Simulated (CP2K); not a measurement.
**CHClFNOSi (SMILES O=C=N[SiH](F)Cl) at GFN2-xTB**

Aim: the energy difference between two shapes of CHClFNOSi at GFN2-xTB, from 2 runs. 

The results are computed with CP2K 2026.2.

1 further run of the same task is left out (set aside as unsound or not needed).

### Step 1. Starting point

CHClFNOSi has 7 atoms, charge 0, and is taken as a singlet. As SMILES, `O=C=N[SiH](F)Cl`. The shape is that of a PBE0-D4/def2-TZVP optimisation. This is one conformer, not always the lowest.

Bond lengths: O1–C2 1.159 Å, C2–N3 1.198 Å, N3–Si4 1.686 Å, Si4–F5 1.581 Å, Si4–Cl6 2.029 Å, Si4–H7 1.466 Å. Angles: O1–C2–N3 177.6°, C2–N3–Si4 156.6°, N3–Si4–F5 108.1°, N3–Si4–Cl6 110.5°, F5–Si4–Cl6 108.3°, N3–Si4–H7 110.6°, F5–Si4–H7 109.0°, Cl6–Si4–H7 110.3°.

### Step 2. The energy at GFN2-xTB

The input, mol.inp:

```
&GLOBAL
  PROJECT mol
  RUN_TYPE ENERGY
  PRINT_LEVEL MEDIUM
&END

&FORCE_EVAL
  METHOD QS
  &DFT
    CHARGE 0
    MULTIPLICITY 1
    # Quickstep
    &QS
      METHOD XTB
      EPS_DEFAULT 1.0E-10
      &XTB
        GFN_TYPE TBLITE
        &TBLITE
          METHOD GFN2
        &END
        CHECK_ATOMIC_CHARGES F
      &END
    &END
    &POISSON
      PERIODIC NONE
      POISSON_SOLVER ANALYTIC
    &END
    &SCF
      SCF_GUESS ATOMIC
      EPS_SCF 1.0E-07
      MAX_SCF 150
      ADDED_MOS 2
      &DIAGONALIZATION
        ALGORITHM STANDARD
      &END
      &MIXING
        METHOD DIRECT_P_MIXING
        ALPHA 0.4
      &END
    &END
    &PRINT
      &MOMENTS
        PERIODIC F
        REFERENCE COM
        MAX_MOMENT 1
      &END
      &MO ON
        ENERGIES T
        OCCUPATION_NUMBERS T
        NDIGITS 6
        &EACH
          QS_SCF 0
        &END
        ADD_LAST NUMERIC
      &END
      &HIRSHFELD OFF
      &END
    &END
  &END
  # structure
  &SUBSYS
    &CELL
      ABC [angstrom] 10.4 12.4 11.1
      PERIODIC NONE
    &END
    &COORD
      O      6.284400     4.004450     7.111550
      C      5.981400     4.802250     6.327450
      N      5.668500     5.590950     5.481150
      Si     5.195000     7.083950     4.856150
      F      6.386900     7.654650     3.988450
      Cl     4.816300     8.395550     6.356850
      H      4.013100     6.933650     4.002650
    &END
  &END
&END
```

On the command line:

```console
$ OMP_NUM_THREADS=1 cp2k.psmp mol.inp > mol.out
```

The log of the run:

```text
CP2K| version string:                                       CP2K version 2026.2
[...]
 GLOBAL| Method name                                                        CP2K
[...]
 GLOBAL| Run type                                                         ENERGY
[...]
                             - Atoms:                                          7
[...]
                             - Spherical basis functions:                     35
[...]
 Number of electrons:                                                         34
[...]
  *** SCF run converged in    22 steps ***
[...]
  Fermi energy:                                                -0.27595766911214
[...]
 TB_DIPOLE| Moment [Debye]         -1.33407257      -0.28410165      -1.40058230
 TB_DIPOLE| Derivative [a.u.]       0.00000000       0.00000000       0.00000000
[...]
 ENERGY| Total FORCE_EVAL ( QS ) energy [hartree]            -20.806502570505380
[...]
```

Run time: 0.44 s. Hardware: 1 thread of Arm Neoverse N1, shared host; peak memory 0.14 GiB.

### Step 3. The distorted shape, same level

The input, molecule.inp:

```
&GLOBAL
    PROJECT_NAME molecule
    RUN_TYPE ENERGY
    PRINT_LEVEL MEDIUM
&END

&FORCE_EVAL
    METHOD QS
    &DFT
        CHARGE 0
        MULTIPLICITY 1
        # Quickstep
        &QS
            METHOD XTB
            EPS_DEFAULT 1.0E-10
            &XTB
                GFN_TYPE TBLITE
                &TBLITE
                    METHOD GFN2
                &END
                CHECK_ATOMIC_CHARGES F
            &END
        &END
        # cluster boundary conditions
        &POISSON
            PERIODIC NONE
            POISSON_SOLVER ANALYTIC
        &END
        &SCF
            SCF_GUESS ATOMIC
            EPS_SCF 1.0E-07
            MAX_SCF 150
            ADDED_MOS 2
            &DIAGONALIZATION
                ALGORITHM STANDARD
            &END
            &MIXING
                METHOD DIRECT_P_MIXING
                ALPHA 0.4
            &END
        &END
        # extra output
        &PRINT
            &MOMENTS
                PERIODIC F
                REFERENCE COM
                MAX_MOMENT 1
            &END
            &MO ON
                ENERGIES T
                OCCUPATION_NUMBERS T
                NDIGITS 6
                &EACH
                    QS_SCF 0
                &END
                ADD_LAST NUMERIC
            &END
            &HIRSHFELD OFF
            &END
        &END
    &END
    # atoms, cell and kinds
    &SUBSYS
        # vacuum box
        &CELL
            ABC [angstrom] 10.3 12.3 11.2
            PERIODIC NONE
        &END
        &COORD
            O      6.162348     3.987622     7.217427
            C      5.875482     4.737188     6.392045
            N      5.512198     5.526072     5.669008
            Si     5.138906     7.131125     4.832598
            F      6.322293     7.671586     3.982573
            Cl     4.747896     8.312378     6.420601
            H      3.977707     6.833266     4.012693
        &END
    &END
&END
```

On the command line:

```console
$ OMP_NUM_THREADS=1 cp2k.psmp -i molecule.inp -o molecule.out
```

The log of the run:

```text
CP2K| version string:                                       CP2K version 2026.2
[...]
 GLOBAL| Method name                                                        CP2K
[...]
 GLOBAL| Run type                                                         ENERGY
[...]
                             - Atoms:                                          7
[...]
                             - Spherical basis functions:                     35
[...]
 Number of electrons:                                                         34
[...]
  *** SCF run converged in    25 steps ***
[...]
  Fermi energy:                                                -0.25531357838877
[...]
 TB_DIPOLE| Moment [Debye]         -1.51990528       1.29955246      -2.45522333
 TB_DIPOLE| Derivative [a.u.]       0.00000000       0.00000000       0.00000000
[...]
 ENERGY| Total FORCE_EVAL ( QS ) energy [hartree]            -20.788091122332744
[...]
```

Run time: 0.44 s. Hardware: 1 thread of Arm Neoverse N1, shared host; peak memory 0.14 GiB.

### Step 4. What came out

Level: GFN2-xTB.

```
                                                  quantity         value
                                 first shape: total energy  -20.80650 Eh
    first shape: dipole moment (from atomic charges alone)        1.96 D
                                  first shape: HOMO energy     -12.26 eV
                                  first shape: LUMO energy      -6.63 eV
                                first shape: HOMO–LUMO gap       5.63 eV
                             distorted shape: total energy  -20.78809 Eh
distorted shape: dipole moment (from atomic charges alone)        3.17 D
                              distorted shape: HOMO energy     -12.23 eV
                              distorted shape: LUMO energy      -6.07 eV
                            distorted shape: HOMO–LUMO gap       6.16 eV
                    energy change with the atoms displaced      0.501 eV
```

With the atoms displaced the energy rises by 0.50 eV (48.3 kJ/mol). The first shape isn't relaxed at this level, so the change isn't measured from a minimum. The dipole (first shape) comes from point charges on the atoms alone, without atomic dipoles, so it is partial. The dipole (distorted shape) comes from point charges on the atoms alone, without atomic dipoles, so it is partial.
